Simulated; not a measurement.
# Si63Te defect cell: levels of theory

Aim: for Si63Te defect cell, compare levels of theory.

Program: an electronic-structure code. Level of theory: DFT LDA, scalar-relativistic, plane waves, PAW, and further levels as typed in the inputs. These are calculated values, not measurements.

## Step 1: Starting point

Symmetry: P1, No. 1, triclinic system. The conventional cell has a = 10.804 Å, b = 10.804 Å, c = 10.804 Å, α = 90.00°, β = 90.00°, γ = 90.00°. Around Te (site symmetry 1) lie 4 Si at 2.29 to 2.43 Å. Si (site symmetry 1) has 4 Si at 2.33 to 2.35 Å as nearest neighbours. Around Si (site symmetry 1) lie 4 Si at 2.25 to 2.38 Å. Si (site symmetry 1) has 4 Si at 2.33 to 2.38 Å as nearest neighbours. Around Si (site symmetry 1) lie 1 Te at 2.32 Å and 3 Si at 2.33 to 2.38 Å. Si (site symmetry 1) is surrounded by 4 Si at 2.33 to 2.41 Å. Si (site symmetry 1) has 4 Si at 2.29 to 2.36 Å as nearest neighbours. Si (site symmetry 1) has 4 Si at 2.29 to 2.37 Å as nearest neighbours. Only part of the 64 independent sites is listed.

The input asks for a charge of +1 e on the cell.

As a file:

```cif
data_structure
_symmetry_space_group_name_H-M 'P1'
_symmetry_Int_Tables_number 1
_cell_length_a 10.8040
_cell_length_b 10.8040
_cell_length_c 10.8040
_cell_angle_alpha 90.000
_cell_angle_beta 90.000
_cell_angle_gamma 90.000
_cell_volume 1261.11
loop_
_atom_site_label
_atom_site_type_symbol
_atom_site_symmetry_multiplicity
_atom_site_Wyckoff_symbol
_atom_site_fract_x
_atom_site_fract_y
_atom_site_fract_z
_atom_site_occupancy
Te1 Te 1 a 0.00469 0.99871 0.00009 1
Si1 Si 1 a 0.00113 0.24781 0.25001 1
Si2 Si 1 a 0.25000 0.99513 0.25283 1
Si3 Si 1 a 0.25167 0.24826 0.99952 1
Si4 Si 1 a 0.12640 0.12427 0.12433 1
Si5 Si 1 a 0.12096 0.37654 0.37534 1
Si6 Si 1 a 0.37576 0.12076 0.37958 1
Si7 Si 1 a 0.37543 0.37393 0.13063 1
Si8 Si 1 a 0.99987 0.99597 0.49887 1
Si9 Si 1 a 0.99365 0.25291 0.74884 1
Si10 Si 1 a 0.24794 0.00298 0.74542 1
Si11 Si 1 a 0.25149 0.24427 0.49816 1
Si12 Si 1 a 0.12166 0.12906 0.62990 1
Si13 Si 1 a 0.12409 0.37733 0.87450 1
Si14 Si 1 a 0.37658 0.12291 0.87026 1
Si15 Si 1 a 0.36999 0.37606 0.63124 1
Si16 Si 1 a 0.00075 0.49854 0.00531 1
Si17 Si 1 a 0.00066 0.75028 0.25070 1
Si18 Si 1 a 0.24963 0.49914 0.24602 1
Si19 Si 1 a 0.25139 0.74974 0.00331 1
Si20 Si 1 a 0.12398 0.61971 0.12472 1
Si21 Si 1 a 0.12972 0.87394 0.37253 1
Si22 Si 1 a 0.37169 0.62208 0.37417 1
Si23 Si 1 a 0.37172 0.87916 0.12422 1
Si24 Si 1 a 0.00030 0.50399 0.50417 1
Si25 Si 1 a 0.99941 0.75092 0.75204 1
Si26 Si 1 a 0.24946 0.49506 0.75182 1
Si27 Si 1 a 0.25248 0.75115 0.49744 1
Si28 Si 1 a 0.12446 0.62336 0.62417 1
Si29 Si 1 a 0.12860 0.87925 0.87686 1
Si30 Si 1 a 0.37652 0.62688 0.87497 1
Si31 Si 1 a 0.37479 0.87313 0.62484 1
Si32 Si 1 a 0.50628 0.00241 0.99905 1
Si33 Si 1 a 0.49869 0.24760 0.25104 1
Si34 Si 1 a 0.75109 0.99599 0.25135 1
Si35 Si 1 a 0.74842 0.25396 0.00044 1
Si36 Si 1 a 0.62977 0.12373 0.12420 1
Si37 Si 1 a 0.62583 0.37793 0.37657 1
Si38 Si 1 a 0.87157 0.12551 0.37506 1
Si39 Si 1 a 0.87381 0.37320 0.12985 1
Si40 Si 1 a 0.49892 0.99765 0.50177 1
Si41 Si 1 a 0.50036 0.24979 0.75217 1
Si42 Si 1 a 0.75136 0.00101 0.75268 1
Si43 Si 1 a 0.75079 0.24829 0.49899 1
Si44 Si 1 a 0.62355 0.12558 0.62201 1
Si45 Si 1 a 0.61991 0.37524 0.87129 1
Si46 Si 1 a 0.86958 0.12604 0.87303 1
Si47 Si 1 a 0.87638 0.37353 0.62188 1
Si48 Si 1 a 0.49655 0.49857 0.99924 1
Si49 Si 1 a 0.49771 0.74922 0.24573 1
Si50 Si 1 a 0.75004 0.49502 0.24946 1
Si51 Si 1 a 0.75194 0.75303 0.00476 1
Si52 Si 1 a 0.62068 0.62711 0.12835 1
Si53 Si 1 a 0.62772 0.87242 0.37614 1
Si54 Si 1 a 0.88016 0.62084 0.37632 1
Si55 Si 1 a 0.87809 0.87307 0.12662 1
Si56 Si 1 a 0.49703 0.49774 0.49773 1
Si57 Si 1 a 0.50053 0.74975 0.75265 1
Si58 Si 1 a 0.74739 0.49964 0.75267 1
Si59 Si 1 a 0.75156 0.74632 0.50185 1
Si60 Si 1 a 0.62367 0.62607 0.62583 1
Si61 Si 1 a 0.62839 0.87532 0.86985 1
Si62 Si 1 a 0.87120 0.62703 0.87428 1
Si63 Si 1 a 0.87816 0.87576 0.62292 1
```

## Step 2: Relaxing the atoms: Si63Te defect cell, no spin, charge +1

input.yaml

```yaml
crystal:
  lattice:
    - [10.804, 0.0, 0.0]
    - [0.0, 10.804, 0.0]
    - [0.0, 0.0, 10.804]
  atoms:
    - { symbol: Te, position: [0.0046941662, -0.0012937913, 9.11334e-05] }
    - { symbol: Si, position: [0.0011315706, 0.2478093585, 0.2500057356] }
    - { symbol: Si, position: [0.2499975276, -0.0048724296, 0.2528257812] }
    - { symbol: Si, position: [0.2516674339, 0.2482633405, -0.0004763465] }
    - { symbol: Si, position: [0.1264030897, 0.1242742787, 0.1243259467] }
    - { symbol: Si, position: [0.1209647128, 0.3765399305, 0.3753439862] }
    - { symbol: Si, position: [0.3757621064, 0.120761224, 0.3795835793] }
    - { symbol: Si, position: [0.3754285511, 0.3739250094, 0.130634225] }
    - { symbol: Si, position: [-0.0001260256, -0.0040281711, 0.4988747838] }
    - { symbol: Si, position: [-0.0063540775, 0.2529139112, 0.7488435552] }
    - { symbol: Si, position: [0.247938115, 0.0029779807, 0.7454153769] }
    - { symbol: Si, position: [0.2514867531, 0.2442676375, 0.4981613495] }
    - { symbol: Si, position: [0.1216561833, 0.1290595399, 0.6299041861] }
    - { symbol: Si, position: [0.1240853006, 0.3773345055, 0.8745002229] }
    - { symbol: Si, position: [0.3765773655, 0.1229095598, 0.8702563702] }
    - { symbol: Si, position: [0.369993247, 0.3760638334, 0.6312410081] }
    - { symbol: Si, position: [0.0007480886, 0.4985433045, 0.0053091971] }
    - { symbol: Si, position: [0.0006589277, 0.7502816568, 0.2507013451] }
    - { symbol: Si, position: [0.2496324217, 0.4991406618, 0.2460154661] }
    - { symbol: Si, position: [0.2513928845, 0.7497368323, 0.0033129006] }
    - { symbol: Si, position: [0.1239758836, 0.6197064887, 0.1247234062] }
    - { symbol: Si, position: [0.1297191891, 0.8739353301, 0.3725290905] }
    - { symbol: Si, position: [0.3716856944, 0.6220843665, 0.3741664372] }
    - { symbol: Si, position: [0.3717234855, 0.8791585684, 0.1242151928] }
    - { symbol: Si, position: [0.0003016893, 0.5039936307, 0.5041743387] }
    - { symbol: Si, position: [-0.0005907061, 0.7509218092, 0.7520409846] }
    - { symbol: Si, position: [0.2494644887, 0.495062904, 0.7518179536] }
    - { symbol: Si, position: [0.2524833922, 0.7511537466, 0.497435548] }
    - { symbol: Si, position: [0.1244556813, 0.6233595803, 0.624167777] }
    - { symbol: Si, position: [0.1286011251, 0.8792472593, 0.8768588065] }
    - { symbol: Si, position: [0.3765237277, 0.6268788291, 0.8749660065] }
    - { symbol: Si, position: [0.3747899015, 0.8731294562, 0.6248448701] }
    - { symbol: Si, position: [0.5062753063, 0.0024131044, -0.0009499732] }
    - { symbol: Si, position: [0.498689578, 0.247599528, 0.2510395326] }
    - { symbol: Si, position: [0.7510872243, -0.0040071871, 0.2513504309] }
    - { symbol: Si, position: [0.7484187182, 0.253961647, 0.0004355164] }
    - { symbol: Si, position: [0.6297697058, 0.1237278967, 0.124200341] }
    - { symbol: Si, position: [0.6258324926, 0.3779321038, 0.3765713138] }
    - { symbol: Si, position: [0.8715748132, 0.1255078694, 0.3750617681] }
    - { symbol: Si, position: [0.8738085841, 0.373200374, 0.129852584] }
    - { symbol: Si, position: [0.4989159946, -0.0023489151, 0.5017691026] }
    - { symbol: Si, position: [0.5003627073, 0.2497894839, 0.7521694793] }
    - { symbol: Si, position: [0.7513567903, 0.0010057109, 0.7526773431] }
    - { symbol: Si, position: [0.7507875873, 0.2482869624, 0.4989940331] }
    - { symbol: Si, position: [0.6235533904, 0.1255823456, 0.6220067061] }
    - { symbol: Si, position: [0.6199118124, 0.3752447841, 0.8712888174] }
    - { symbol: Si, position: [0.8695798461, 0.126036646, 0.8730255835] }
    - { symbol: Si, position: [0.8763776159, 0.3735259522, 0.6218845917] }
    - { symbol: Si, position: [0.4965470635, 0.4985701762, -0.0007591155] }
    - { symbol: Si, position: [0.4977134577, 0.7492194338, 0.2457346289] }
    - { symbol: Si, position: [0.7500402322, 0.495019487, 0.2494617096] }
    - { symbol: Si, position: [0.751936211, 0.7530320404, 0.0047604042] }
    - { symbol: Si, position: [0.6206785793, 0.6271067897, 0.1283495433] }
    - { symbol: Si, position: [0.627722761, 0.8724195007, 0.3761434566] }
    - { symbol: Si, position: [0.8801649084, 0.6208424464, 0.3763226704] }
    - { symbol: Si, position: [0.8780885519, 0.8730657413, 0.1266187624] }
    - { symbol: Si, position: [0.4970263999, 0.4977447003, 0.497731173] }
    - { symbol: Si, position: [0.5005339903, 0.7497473678, 0.7526493388] }
    - { symbol: Si, position: [0.7473890806, 0.4996354804, 0.7526686684] }
    - { symbol: Si, position: [0.7515571376, 0.746321803, 0.5018471039] }
    - { symbol: Si, position: [0.6236715535, 0.6260701218, 0.6258349141] }
    - { symbol: Si, position: [0.6283857429, 0.8753236577, 0.8698524457] }
    - { symbol: Si, position: [0.8711962429, 0.6270302325, 0.8742827203] }
    - { symbol: Si, position: [0.8781598826, 0.8757592711, 0.6229200322] }
total_charge: 1
scf:
  occupations: { method: gaussian, width: 0.02 }
output:
  forces: true
  stress: false
  eigenvalues: true
hamiltonian:
  xc: lda
relax:
  f_tol: 0.01
  max_steps: 100
kpoints:
  mp_grid: { grid: [2, 2, 2], shift: [0.5, 0.5, 0.5] }
```

The run is started by

```bash
$ dft run input.yaml --threads 8 --pin off --max-ram 16384MiB --backend cpu --events-out ev --progress --plain --runs-dir out
```

The log of the run, shortened:

```text
Warning: RAYON_NUM_THREADS=8 ignored (pool sized by the plan → 8); use --threads N
[...]
Pseudopotentials: kind: paw
Pseudopotential: Te, paw, valence charge 16, recommended cutoff 420 eV (normal), Te.paw
Pseudopotential: Si, paw, valence charge 4, recommended cutoff 420 eV (normal), Si.paw
Functional definition: SPW92
[...]
Crystal: 64 atoms, lattice volume = 1261.112 Å³
Basis set: ecut = 420 eV, 24573 PW (Γ)
Bands: 198, of which v1, the nominal top of the filled ones, is band 134 counted from 1 (133 counted from 0)
Symmetry: 1 space group operations
Space group: P1 (ITA 1), of the structure as read, at distance tolerance 1.1e-4 Å
k-points: 4 of 8 (time reversal used)
[...]
SCF iter   1: F=—  HF=-45174.580765 eV  |F-HF|=—  |Δ(HF+E_count)|=         —  Δρ=4.78e-3  dr2=4.06e-1  ethr=1.77e-3  ⟨swp⟩=6.0  Hψ=3630  notcnv=0  defer=174
[...]
relax step   1: F+E_penalty+E_count = -45174.47355864 eV  Δ(F+E_penalty+E_count) = +0.000e0 eV  max|allowed force component| = 2.885e0 eV/Å  Δτ_max = 0.0000 Å  (7 SCF iters, dr2 threshold 2.50e-6 eV, accepted)
[...]
relax step   4: F+E_penalty+E_count = -45177.18183325 eV  Δ(F+E_penalty+E_count) = -4.042e-3 eV  max|allowed force component| = 5.788e-3 eV/Å  Δτ_max = 0.0161 Å  (6 SCF iters, dr2 threshold 3.15e-7 eV, accepted)
[...]
    - { symbol: Si, position: [0.6239462785771375, 0.3754722931201992, 0.8745721950463656] }
    - { symbol: Si, position: [0.8598120501488842, 0.1395655306014044, 0.8601357038244795] }
    - { symbol: Si, position: [0.8741337129266621, 0.375453280773532, 0.6244439184156376] }
    - { symbol: Si, position: [0.4997690069750083, 0.49948992143549464, 0.00034664671683275774] }
    - { symbol: Si, position: [0.49991087088410185, 0.7491289058702382, 0.25070492619083135] }
    - { symbol: Si, position: [0.7495486369566918, 0.49952059981160063, 0.25064517460945723] }
    - { symbol: Si, position: [0.7465692891391161, 0.7461259703207833, -0.0021028123243683923] }
    - { symbol: Si, position: [0.6238968161133839, 0.6235013521009206, 0.1261493415655238] }
    - { symbol: Si, position: [0.6239205562566251, 0.873686799117607, 0.376313616975311] }
    - { symbol: Si, position: [0.8741075188764706, 0.6235667812975348, 0.37618784067492506] }
    - { symbol: Si, position: [0.8598201581076313, 0.8593850504050716, 0.14051725885905048] }
    - { symbol: Si, position: [0.49994111068873925, 0.49945434740405575, 0.5003781475537448] }
    - { symbol: Si, position: [0.4998328517450472, 0.7491083033267685, 0.7499993396629785] }
    - { symbol: Si, position: [0.7495859856781478, 0.4994585991370085, 0.7500426942451535] }
    - { symbol: Si, position: [0.7495793759155774, 0.7491334439499947, 0.500258294803621] }
    - { symbol: Si, position: [0.6249582270000638, 0.6244847346347437, 0.6253454179146334] }
    - { symbol: Si, position: [0.6237448334010041, 0.8742706168736288, 0.8751870627909825] }
    - { symbol: Si, position: [0.8747892565028387, 0.623304994533697, 0.8752521828511008] }
    - { symbol: Si, position: [0.874788034034175, 0.8743057831034062, 0.6241305719641785] }
```

It took 79 s on 8 threads of Intel Xeon Platinum 8375C at 2.90GHz (Ice Lake), shared host; peak memory 4.4 GiB.

The steps of the relaxation:

```
step  energy from step 1 (eV/cell)  largest force component (eV/Å)
   1                        0.0000                          2.8845
   2                       -2.3899                          0.7811
   3                       -2.7042                          0.0710
   4                       -2.7083                          0.0058
   5                       -2.7083                          0.0058
```

Step 1 is the start.

## Step 3: Relaxing the atoms: PBE

Against the reference cell of the series, the lattice is replaced; atoms are rattled by 0.03 Å.

input.yaml

```yaml
crystal:
  lattice:
    - [10.9394, 0.0, 0.0]
    - [0.0, 10.9394, 0.0]
    - [0.0, 0.0, 10.9394]
  atoms:
    - { symbol: Te, position: [0.0046360652, -0.0012777777, 9.00054e-05] }
    - { symbol: Si, position: [0.0011175648, 0.2478364727, 0.2500056646] }
    - { symbol: Si, position: [0.2499975582, -0.0048121222, 0.2527908057] }
    - { symbol: Si, position: [0.2516467956, 0.2482848356, -0.0004704506] }
    - { symbol: Si, position: [0.1263857233, 0.1242832612, 0.1243342896] }
    - { symbol: Si, position: [0.1210146587, 0.3765208704, 0.3753397286] }
    - { symbol: Si, position: [0.3757526736, 0.1208136885, 0.3795268471] }
    - { symbol: Si, position: [0.3754232468, 0.3739383149, 0.1305644886] }
    - { symbol: Si, position: [-0.0001244658, -0.0039783133, 0.4988887109] }
    - { symbol: Si, position: [-0.0062754313, 0.2528778449, 0.7488578688] }
    - { symbol: Si, position: [0.2479636355, 0.0029411214, 0.7454721221] }
    - { symbol: Si, position: [0.2514683512, 0.2443385886, 0.498184107] }
    - { symbol: Si, position: [0.1216975707, 0.1290092938, 0.6298434856] }
    - { symbol: Si, position: [0.1240966221, 0.3773056107, 0.8745064088] }
    - { symbol: Si, position: [0.376557842, 0.1229354338, 0.8703150835] }
    - { symbol: Si, position: [0.3700552169, 0.376050666, 0.6311637614] }
    - { symbol: Si, position: [0.0007388293, 0.4985613344, 0.0052434837] }
    - { symbol: Si, position: [0.000650772, 0.7502781706, 0.2506926643] }
    - { symbol: Si, position: [0.2496369713, 0.499151298, 0.2460647838] }
    - { symbol: Si, position: [0.2513756443, 0.7497400896, 0.0032718959] }
    - { symbol: Si, position: [0.1239885593, 0.6197720079, 0.1247268297] }
    - { symbol: Si, position: [0.1296607784, 0.8739485078, 0.3725596737] }
    - { symbol: Si, position: [0.3717267165, 0.6221204541, 0.3741767545] }
    - { symbol: Si, position: [0.3717640398, 0.8791070967, 0.1242249066] }
    - { symbol: Si, position: [0.0002979552, 0.5039442004, 0.5041226718] }
    - { symbol: Si, position: [-0.0005833948, 0.7509103997, 0.7520157228] }
    - { symbol: Si, position: [0.2494711169, 0.4951240118, 0.7517954523] }
    - { symbol: Si, position: [0.2524526545, 0.7511394664, 0.4974672889] }
    - { symbol: Si, position: [0.1244624185, 0.6233798842, 0.6241780777] }
    - { symbol: Si, position: [0.128556553, 0.8791946897, 0.8768357996] }
    - { symbol: Si, position: [0.3765048681, 0.6268555743, 0.8749664273] }
    - { symbol: Si, position: [0.374792502, 0.8731526084, 0.6248467902] }
    - { symbol: Si, position: [0.5061976351, 0.0023832367, -0.0009382151] }
    - { symbol: Si, position: [0.4987057974, 0.2476292393, 0.251026666] }
    - { symbol: Si, position: [0.7510737674, -0.0039575891, 0.2513337163] }
    - { symbol: Si, position: [0.7484382902, 0.2539126126, 0.0004301259] }
    - { symbol: Si, position: [0.6297106698, 0.1237436419, 0.1242102386] }
    - { symbol: Si, position: [0.6258221887, 0.3778958123, 0.3765518652] }
    - { symbol: Si, position: [0.8716172077, 0.1255015834, 0.3750610035] }
    - { symbol: Si, position: [0.8738233305, 0.3732226485, 0.1297925222] }
    - { symbol: Si, position: [0.4989294116, -0.002319842, 0.501747206] }
    - { symbol: Si, position: [0.5003582179, 0.2497920895, 0.752142627] }
    - { symbol: Si, position: [0.7513399969, 0.0009932629, 0.7526442048] }
    - { symbol: Si, position: [0.7507778391, 0.2483081651, 0.4990064842] }
    - { symbol: Si, position: [0.6235712955, 0.1255751377, 0.622043755] }
    - { symbol: Si, position: [0.6199747903, 0.3752417544, 0.8713347518] }
    - { symbol: Si, position: [0.8696469328, 0.1260238152, 0.8730500214] }
    - { symbol: Si, position: [0.8763605648, 0.3735441969, 0.6219231519] }
    - { symbol: Si, position: [0.4965898015, 0.4985878735, -0.0007497197] }
    - { symbol: Si, position: [0.4977417589, 0.7492290951, 0.2457874226] }
    - { symbol: Si, position: [0.7500397342, 0.4950811322, 0.2494683722] }
    - { symbol: Si, position: [0.7519122459, 0.752994512, 0.0047014834] }
    - { symbol: Si, position: [0.6207320667, 0.6270807134, 0.1283080851] }
    - { symbol: Si, position: [0.6276890606, 0.8724514403, 0.3761293037] }
    - { symbol: Si, position: [0.8801009809, 0.6208939056, 0.3763062993] }
    - { symbol: Si, position: [0.878050324, 0.8730896822, 0.1265987265] }
    - { symbol: Si, position: [0.497063205, 0.4977726148, 0.4977592549] }
    - { symbol: Si, position: [0.5005273809, 0.7497504947, 0.7526165472] }
    - { symbol: Si, position: [0.7474213967, 0.4996399922, 0.7526356376] }
    - { symbol: Si, position: [0.7515378645, 0.7463673291, 0.5018242418] }
    - { symbol: Si, position: [0.623687996, 0.6260568766, 0.6258245802] }
    - { symbol: Si, position: [0.6283438366, 0.8753196517, 0.8699161585] }
    - { symbol: Si, position: [0.8712433231, 0.6270051037, 0.8742915983] }
    - { symbol: Si, position: [0.8781207719, 0.8757498734, 0.6229457765] }
total_charge: 1
scf:
  occupations: { method: gaussian, width: 0.02 }
output:
  forces: true
  stress: false
  eigenvalues: true
hamiltonian:
  xc: pbe
relax:
  f_tol: 0.01
  max_steps: 100
kpoints:
  mp_grid: { grid: [2, 2, 2], shift: [0.5, 0.5, 0.5] }
```

The run is started by

```bash
$ dft run input.yaml --threads 8 --pin off --max-ram 16384MiB --backend cpu --events-out ev --progress --plain --runs-dir out
```

The log of the run, shortened:

```text
Warning: RAYON_NUM_THREADS=8 ignored (pool sized by the plan → 8); use --threads N
[...]
Pseudopotentials: kind: paw
Pseudopotential: Te, paw, valence charge 16, recommended cutoff 420 eV (normal), Te.paw
Pseudopotential: Si, paw, valence charge 4, recommended cutoff 420 eV (normal), Si.paw
Functional definition: PBE
[...]
Crystal: 64 atoms, lattice volume = 1309.123 Å³
Basis set: ecut = 420 eV, 25677 PW (Γ), exchange–correlation on 150×150×150 points (8 copies of the dense FFT grid, shifted against one another)
Bands: 198, of which v1, the nominal top of the filled ones, is band 134 counted from 1 (133 counted from 0)
Symmetry: 1 space group operations
Space group: P1 (ITA 1), of the structure as read, at distance tolerance 1.1e-4 Å
k-points: 4 of 8 (time reversal used)
[...]
    - { symbol: Si, position: [0.6238648974078062, 0.6234654490391424, 0.12609141026720913] }
    - { symbol: Si, position: [0.6238661671791921, 0.8737657714924622, 0.37640507723478533] }
    - { symbol: Si, position: [0.8741370334104291, 0.6234826140135542, 0.3763536460991482] }
    - { symbol: Si, position: [0.8595831096552934, 0.8590669400570594, 0.14073809322847483] }
    - { symbol: Si, position: [0.49991519183282934, 0.49949934723165584, 0.5003503205308764] }
    - { symbol: Si, position: [0.4998787847399317, 0.749167435242426, 0.7500203750227252] }
    - { symbol: Si, position: [0.7495581190497738, 0.4994645885145497, 0.7500112711617082] }
    - { symbol: Si, position: [0.74957016577004, 0.7491701769750242, 0.5003105911177514] }
    - { symbol: Si, position: [0.6248909823931922, 0.6244921325627896, 0.6253283125621973] }
    - { symbol: Si, position: [0.6238267642380504, 0.8743520223838548, 0.8752050729403615] }
    - { symbol: Si, position: [0.8747747117460809, 0.6233589034258775, 0.8752032001974015] }
    - { symbol: Si, position: [0.8747833587823126, 0.8743469399121775, 0.6242249685039172] }
```

It took 90 s on 8 threads of Intel Xeon Platinum 8375C at 2.90GHz (Ice Lake), shared host; peak memory 4.7 GiB.

The steps of the relaxation:

```
step  E - E(step 1) (eV/cell)  largest force component (eV/Å)
   1                   0.0000                          2.7969
   2                  -2.3523                          0.7819
   3                  -2.6794                          0.0724
   4                  -2.6839                          0.0177
   5                  -2.6843                          0.0025
```

Step 1 is the start.

(Continued in part 2 of 2.)
